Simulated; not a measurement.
# ClH2NOSW: an energy map over angle H6–N1–W2 and dihedral H6–N1–W2–O3

Aim: map the energy of ClH₂NOSW, SMILES [NH2][W](=[O])(=[S])[Cl] over two coordinates, and find its wells, ridges and stiffness.

Method: RKS B3LYP-D4/def2-SVP; program: unnamed code.

### 1 The system as given

SMILES `[NH2][W](=[O])(=[S])[Cl]`, 7 atoms, charge 0, spin multiplicity 1.

Atoms are counted from 1 here; the program's logs count them from 0.

Bond lengths: N1–W2 1.935 Å, N1–H6 1.026 Å, N1–H7 1.026 Å, W2–O3 1.719 Å, W2–S4 2.157 Å, W2–Cl5 2.298 Å. Angles: W2–N1–H6 124.9°, W2–N1–H7 122.7°, H6–N1–H7 111.2°, N1–W2–O3 107.0°, N1–W2–S4 107.7°, N1–W2–Cl5 111.8°, O3–W2–S4 110.2°, O3–W2–Cl5 109.9°, S4–W2–Cl5 110.2°.

Coordinates:

```xyz
7
ClH2NOSW
N    -0.5913    0.6706    0.8461
W     0.3959   -0.3888   -0.4380
O     1.5678   -1.2833    0.4453
S    -0.9986   -1.7286   -1.3940
Cl    1.4374    0.9266   -2.0090
H    -1.5874    0.9042    0.7729
H    -0.2238    0.8993    1.7767
```

This geometry comes from a loose relaxation at PBE in a small basis, which is not shown.

### 2 Relaxing the molecule

input.yaml

```yaml
crystal:
  periodic: [false, false, false]
  atoms:
    - { symbol: "N", position_ang: [-0.591309, 0.670642, 0.846111] }
    - { symbol: W, position_ang: [0.395923, -0.388821, -0.437971] }
    - { symbol: O, position_ang: [1.567809, -1.28332, 0.445279] }
    - { symbol: S, position_ang: [-0.998634, -1.72862, -1.394039] }
    - { symbol: Cl, position_ang: [1.437403, 0.926618, -2.008964] }
    - { symbol: H, position_ang: [-1.587431, 0.904221, 0.772882] }
    - { symbol: H, position_ang: [-0.223772, 0.89929, 1.776702] }
basis:
  gaussian: { orbitals: def2-SVP }
hamiltonian:
  xc: { name: B3LYP }
  dispersion: d4
output:
  forces: true
relax:
  f_tol: 0.003
  max_steps: 120
```

On the command line:

```sh
dft run input.yaml --threads 1 --pin off --max-ram 2560MiB --backend cpu --events-out ev --progress --plain --runs-dir out
```

The log of the run (excerpt; [...] marks lines left out):

```text
Warning: RAYON_NUM_THREADS=1 ignored (pool sized by the plan → 1); use --threads N
[...]
Functional definition: B3LYP
[...]
1099 factors; integrals over basis functions are off by at most 3.2e-4 eV
[...]
mean field -28749.92579416 eV, -1056.5402855358 hartree, gradient 8.3e-5 eV, S^2 0.000000; 0 other end points of the search recorded, 0 dependent functions left out
[...]
reference -28749.92609450 eV, -1056.5402965732 hartree; 32, 32 occupied and 74, 74 virtual orbitals, 1099 factors
relax step   1: F+E_penalty+E_count = -28750.31640047 eV  Δ(F+E_penalty+E_count) = +0.000e0 eV  max|allowed force component| = 5.281e-1 eV/Å  Δτ_max = 0.0000 Å  (31 SCF iters, accepted)
[...]
relax step   5: F+E_penalty+E_count = -28750.32342234 eV  Δ(F+E_penalty+E_count) = -3.397e-5 eV  max|allowed force component| = 1.189e-2 eV/Å  Δτ_max = 0.0031 Å  (37 SCF iters, accepted)
[...]
relax step   6: F+E_penalty+E_count = -28750.32343019 eV  Δ(F+E_penalty+E_count) = -7.850e-6 eV  max|allowed force component| = 1.372e-3 eV/Å  Δτ_max = 0.0009 Å  (29 SCF iters, accepted)
1099 factors; integrals over basis functions are off by at most 3.0e-4 eV
[...]
mean field -28749.93155681 eV, -1056.5404973091 hartree, gradient 9.5e-6 eV, S^2 0.000000; 1 other end points of the search recorded, 0 dependent functions left out
[...]
reference -28749.93185672 eV, -1056.5405083306 hartree; 32, 32 occupied and 74, 74 virtual orbitals, 1099 factors
Total energy: -28750.32373010 eV, -1056.5549094119 hartree
Atom 0 at    -0.591514     0.667893     0.844357 Å, force     0.000259     0.000306     0.001372 eV/Å
Atom 1 at     0.393755    -0.396795    -0.433424 Å, force     0.001149    -0.000268    -0.000825 eV/Å
Atom 2 at     1.561789    -1.281858     0.443392 Å, force    -0.000936     0.000710    -0.000712 eV/Å
Atom 3 at    -0.995832    -1.726458    -1.393713 Å, force    -0.000270    -0.000531    -0.000229 eV/Å
Atom 4 at     1.433563     0.930874    -1.999866 Å, force     0.000049    -0.000407     0.000415 eV/Å
Atom 5 at    -1.580794     0.901293     0.775252 Å, force     0.000305    -0.000349    -0.000193 eV/Å
Atom 6 at    -0.220978     0.905062     1.764001 Å, force    -0.000555     0.000539     0.000173 eV/Å
Dipole moment:    -0.402323     0.579473     0.477645 e Å
```

It took 62 s on 1 thread of Arm Neoverse V1, shared host; peak memory 0.25 GiB.

Relaxation path:

```
step  energy from step 1 (eV)  largest force component (eV/Å)
   1                   0.0000                          0.5281
   2                  -0.0053                          0.2200
   3                  -0.0068                          0.0431
   4                  -0.0070                          0.0309
   5                  -0.0070                          0.0119
   6                  -0.0070                          0.0014
```

Distances of close pairs at the start and the end, largest changes first:

```
  bond  before (Å)  after (Å)  change (Å)
 W2–O3       1.719      1.708      -0.011
 W2–S4       2.157      2.150      -0.008
 N1–H6       1.026      1.019      -0.007
 N1–H7       1.026      1.019      -0.007
W2–Cl5       2.298      2.302      +0.003
 N1–W2       1.935      1.933      -0.002
```

### 3 Setting up the map

- angle H6–N1–W2: 9 values from 90.2 to 160.2 °
- dihedral H6–N1–W2–O3: 9 values from −180 to 140 °, periodic

Nothing else is relaxed (all other coordinates rigid). Energies count from the relaxed molecule at the same level.

Below, 3 of the grid's runs; all are launched alike.

### 4 The run at angle H6–N1–W2 = 151.4°, dihedral H6–N1–W2–O3 = −180°

input.yaml

```yaml
crystal:
  periodic: [false, false, false]
  atoms:
    - { symbol: "N", position_ang: [-0.591514, 0.667893, 0.844357] }
    - { symbol: W, position_ang: [0.393755, -0.396795, -0.433424] }
    - { symbol: O, position_ang: [2.002743, -0.497664, 0.129987] }
    - { symbol: S, position_ang: [-0.506403, -2.347842, -0.498568] }
    - { symbol: Cl, position_ang: [0.357118, 0.564339, -2.524482] }
    - { symbol: H, position_ang: [-1.451587, 1.107854, 1.16783] }
    - { symbol: H, position_ang: [-0.220978, 0.905062, 1.764001] }
basis:
  gaussian: { orbitals: def2-SVP }
hamiltonian:
  xc: { name: B3LYP }
  dispersion: d4
output:
  forces: true
```

On the command line:

```sh
dft run input.yaml --threads 1 --pin off --max-ram 2560MiB --backend cpu --events-out ev --progress --plain --runs-dir out
```

The log of the run (excerpt; [...] marks lines left out):

```text
Warning: RAYON_NUM_THREADS=1 ignored (pool sized by the plan → 1); use --threads N
[...]
Functional definition: B3LYP
[...]
1006 factors; integrals over basis functions are off by at most 9.3e-4 eV
[...]
mean field -28749.28972504 eV, -1056.5169104267 hartree, gradient 1.6e-5 eV, S^2 0.000000; 0 other end points of the search recorded, 0 dependent functions left out
[...]
reference -28749.29002230 eV, -1056.5169213508 hartree; 32, 32 occupied and 74, 74 virtual orbitals, 1006 factors
Total energy: -28749.67934980 eV, -1056.5312288725 hartree
Atom 0 at    -0.591514     0.667893     0.844357 Å, force    -0.024211     1.000108     1.552523 eV/Å
Atom 1 at     0.393755    -0.396795    -0.433424 Å, force    -0.312507     0.447039    -0.036390 eV/Å
Atom 2 at     2.002743    -0.497664     0.129987 Å, force    -0.227938    -0.222999     0.115991 eV/Å
Atom 3 at    -0.506403    -2.347842    -0.498568 Å, force     0.088262    -0.175150    -0.140872 eV/Å
Atom 4 at     0.357118     0.564339    -2.524482 Å, force    -0.011775    -0.090522     0.079616 eV/Å
Atom 5 at    -1.451587     1.107854     1.167830 Å, force    -1.394884    -0.617855    -1.639259 eV/Å
Atom 6 at    -0.220978     0.905062     1.764001 Å, force     1.883053    -0.340621     0.068389 eV/Å
Dipole moment:    -0.448765     0.593972     0.483858 e Å
```

Run time: 7.4 s. Hardware: 1 thread of Arm Neoverse V1, shared host; peak memory 0.22 GiB.

Energy on the map's scale: 14.9 kcal/mol.

### 5 Grid point angle H6–N1–W2 = 125.2°, dihedral H6–N1–W2–O3 = −140°

input.yaml

```yaml
crystal:
  periodic: [false, false, false]
  atoms:
    - { symbol: "N", position_ang: [-0.591514, 0.667893, 0.844357] }
    - { symbol: W, position_ang: [0.393755, -0.396795, -0.433424] }
    - { symbol: O, position_ang: [1.444, -1.4071, 0.456923] }
    - { symbol: S, position_ang: [-1.023134, -1.572479, -1.543066] }
    - { symbol: Cl, position_ang: [1.613786, 0.932616, -1.862351] }
    - { symbol: H, position_ang: [-1.58078, 0.901408, 0.775445] }
    - { symbol: H, position_ang: [-0.220978, 0.905062, 1.764001] }
basis:
  gaussian: { orbitals: def2-SVP }
hamiltonian:
  xc: { name: B3LYP }
  dispersion: d4
output:
  forces: true
```

On the command line:

```sh
dft run input.yaml --threads 1 --pin off --max-ram 2560MiB --backend cpu --events-out ev --progress --plain --runs-dir out
```

The log of the run (excerpt; [...] marks lines left out):

```text
Warning: RAYON_NUM_THREADS=1 ignored (pool sized by the plan → 1); use --threads N
[...]
Functional definition: B3LYP
[...]
1006 factors; integrals over basis functions are off by at most 1.3e-3 eV
[...]
mean field -28749.92723898 eV, -1056.5403386321 hartree, gradient 4.8e-5 eV, S^2 0.000000; 0 other end points of the search recorded, 0 dependent functions left out
[...]
reference -28749.92753852 eV, -1056.5403496400 hartree; 32, 32 occupied and 74, 74 virtual orbitals, 1006 factors
Total energy: -28750.31942480 eV, -1056.5547511951 hartree
Atom 0 at    -0.591514     0.667893     0.844357 Å, force    -0.043209     0.005481    -0.026997 eV/Å
Atom 1 at     0.393755    -0.396795    -0.433424 Å, force    -0.040338    -0.000901    -0.022835 eV/Å
Atom 2 at     1.444000    -1.407100     0.456923 Å, force     0.057665    -0.006594    -0.003748 eV/Å
Atom 3 at    -1.023134    -1.572479    -1.543066 Å, force     0.005563     0.008171     0.038487 eV/Å
Atom 4 at     1.613786     0.932616    -1.862351 Å, force     0.006469    -0.003582     0.006833 eV/Å
Atom 5 at    -1.580780     0.901408     0.775445 Å, force     0.020969     0.042332    -0.013994 eV/Å
Atom 6 at    -0.220978     0.905062     1.764001 Å, force    -0.007120    -0.044906     0.022255 eV/Å
Dipole moment:    -0.388075     0.577481     0.479972 e Å
```

It took 7.5 s on 1 thread of Arm Neoverse V1, shared host; peak memory 0.22 GiB.

On the map this point reads 0.10 kcal/mol.

### 6 The run at angle H6–N1–W2 = 133.9°, dihedral H6–N1–W2–O3 = 140°

input.yaml

```yaml
crystal:
  periodic: [false, false, false]
  atoms:
    - { symbol: "N", position_ang: [-0.591514, 0.667893, 0.844357] }
    - { symbol: W, position_ang: [0.393755, -0.396795, -0.433424] }
    - { symbol: O, position_ang: [1.928628, 0.329292, -0.616208] }
    - { symbol: S, position_ang: [0.588639, -2.38007, 0.372649] }
    - { symbol: Cl, position_ang: [-0.683481, -0.468624, -2.466167] }
    - { symbol: H, position_ang: [-1.559958, 0.97767, 0.908244] }
    - { symbol: H, position_ang: [-0.220978, 0.905062, 1.764001] }
basis:
  gaussian: { orbitals: def2-SVP }
hamiltonian:
  xc: { name: B3LYP }
  dispersion: d4
output:
  forces: true
```

On the command line:

```sh
dft run input.yaml --threads 1 --pin off --max-ram 2560MiB --backend cpu --events-out ev --progress --plain --runs-dir out
```

The log of the run (excerpt; [...] marks lines left out):

```text
Warning: RAYON_NUM_THREADS=1 ignored (pool sized by the plan → 1); use --threads N
[...]
Functional definition: B3LYP
[...]
1006 factors; integrals over basis functions are off by at most 1.2e-3 eV
[...]
mean field -28749.46074368 eV, -1056.5231952457 hartree, gradient 5.0e-5 eV, S^2 0.000000; 0 other end points of the search recorded, 0 dependent functions left out
[...]
reference -28749.46104270 eV, -1056.5232062346 hartree; 32, 32 occupied and 74, 74 virtual orbitals, 1006 factors
Total energy: -28749.85206143 eV, -1056.5375759081 hartree
Atom 0 at    -0.591514     0.667893     0.844357 Å, force    -0.117121     0.567220     0.854232 eV/Å
Atom 1 at     0.393755    -0.396795    -0.433424 Å, force    -0.742852     0.326009    -0.842407 eV/Å
Atom 2 at     1.928628     0.329292    -0.616208 Å, force     0.188510    -0.318824     0.336998 eV/Å
Atom 3 at     0.588639    -2.380070     0.372649 Å, force     0.290125    -0.163226     0.010698 eV/Å
Atom 4 at    -0.683481    -0.468624    -2.466167 Å, force     0.128664    -0.044525     0.246351 eV/Å
Atom 5 at    -1.559958     0.977670     0.908244 Å, force    -0.256455    -0.406674    -0.581149 eV/Å
Atom 6 at    -0.220978     0.905062     1.764001 Å, force     0.509129     0.040019    -0.024723 eV/Å
Dipole moment:    -0.600899     0.430751     0.368338 e Å
```

It took 7.8 s on 1 thread of Arm Neoverse V1, shared host; peak memory 0.22 GiB.

Energy on the map's scale: 10.9 kcal/mol.

### 7 The map

81 points were computed. Energies in kcal/mol, from the relaxed molecule at the same level:

```
dihedral H6–N1–W2–O3 (°) ↓, angle H6–N1–W2 (°) →  90.2  98.9  107.7  116.4  125.2  133.9  142.7  151.4  160.2
                                             140  26.0  18.5   13.2   10.2    9.4   10.9   14.8   21.1   30.0
                                             100  25.9  18.5   13.2   10.1    9.2   10.6   14.3   20.5   29.3
                                              60  20.5  12.6    6.9    3.6    2.6    4.1    8.0   14.4   23.5
                                              20  19.2  11.3    5.6    2.3    1.3    2.7    6.6   13.1   22.4
                                             −20  25.5  17.5   11.7    8.3    7.1    8.3   12.1   18.4   27.5
                                             −60  29.3  21.2   15.2   11.6   10.2   11.2   14.8   21.0   29.9
                                            −100  23.7  15.9   10.0    6.3    4.9    5.9    9.4   15.6   24.7
                                            −140  18.6  10.7    4.9    1.4    0.1    1.3    5.1   11.5   20.9
                                            −180  21.0  13.0    7.2    3.9    2.9    4.3    8.3   14.9   24.2
```

On the same grid, largest force on an atom (eV/Å):

```csv
"dihedral H6–N1–W2–O3 (°) ↓, angle H6–N1–W2 (°) →",90.2,98.9,107.7,116.4,125.2,133.9,142.7,151.4,160.2
140,2.73,2.06,1.28,0.99,1.09,1.17,1.54,2.14,2.89
100,2.66,2.01,1.28,0.72,0.82,1.18,1.67,2.20,2.95
60,2.85,2.23,1.50,0.81,0.57,1.06,1.58,2.30,3.08
20,2.84,2.26,1.55,0.83,0.41,0.86,1.50,2.26,3.06
−20,2.62,2.02,1.33,0.80,0.67,1.02,1.52,2.18,3.00
−60,2.59,1.97,1.54,1.27,1.04,0.95,1.46,2.16,2.98
−100,2.62,2.06,1.39,0.74,0.41,0.82,1.42,2.20,3.04
−140,2.83,2.24,1.53,0.77,0.06,0.70,1.46,2.24,3.08
−180,2.95,2.29,1.51,0.72,0.40,0.89,1.49,2.24,3.03
```

### 8 Outcome

| quantity | value |
| --- | --- |
| lowest point | angle H6–N1–W2 = 125.2°, dihedral H6–N1–W2–O3 = −140°, 0.10 kcal/mol |
| highest computed point | angle H6–N1–W2 = 160.2°, dihedral H6–N1–W2–O3 = 140°, 29.9 kcal/mol above the lowest |
| largest force on an atom (eV/Å) | 0.06 at angle H6–N1–W2 = 125.2°, dihedral H6–N1–W2–O3 = −140° to 3.08 at angle H6–N1–W2 = 160.2°, dihedral H6–N1–W2–O3 = −140°; 0.06 at the lowest point |
| time for the whole task | 12 min on 1 thread, shared host |

In words: The lowest computed point is at angle H6–N1–W2 = 125.2°, dihedral H6–N1–W2–O3 = −140°, 0.10 kcal/mol from the relaxed molecule at the same level. The highest computed point, angle H6–N1–W2 = 160.2°, dihedral H6–N1–W2–O3 = 140°, lies 29.9 kcal/mol above the lowest. 
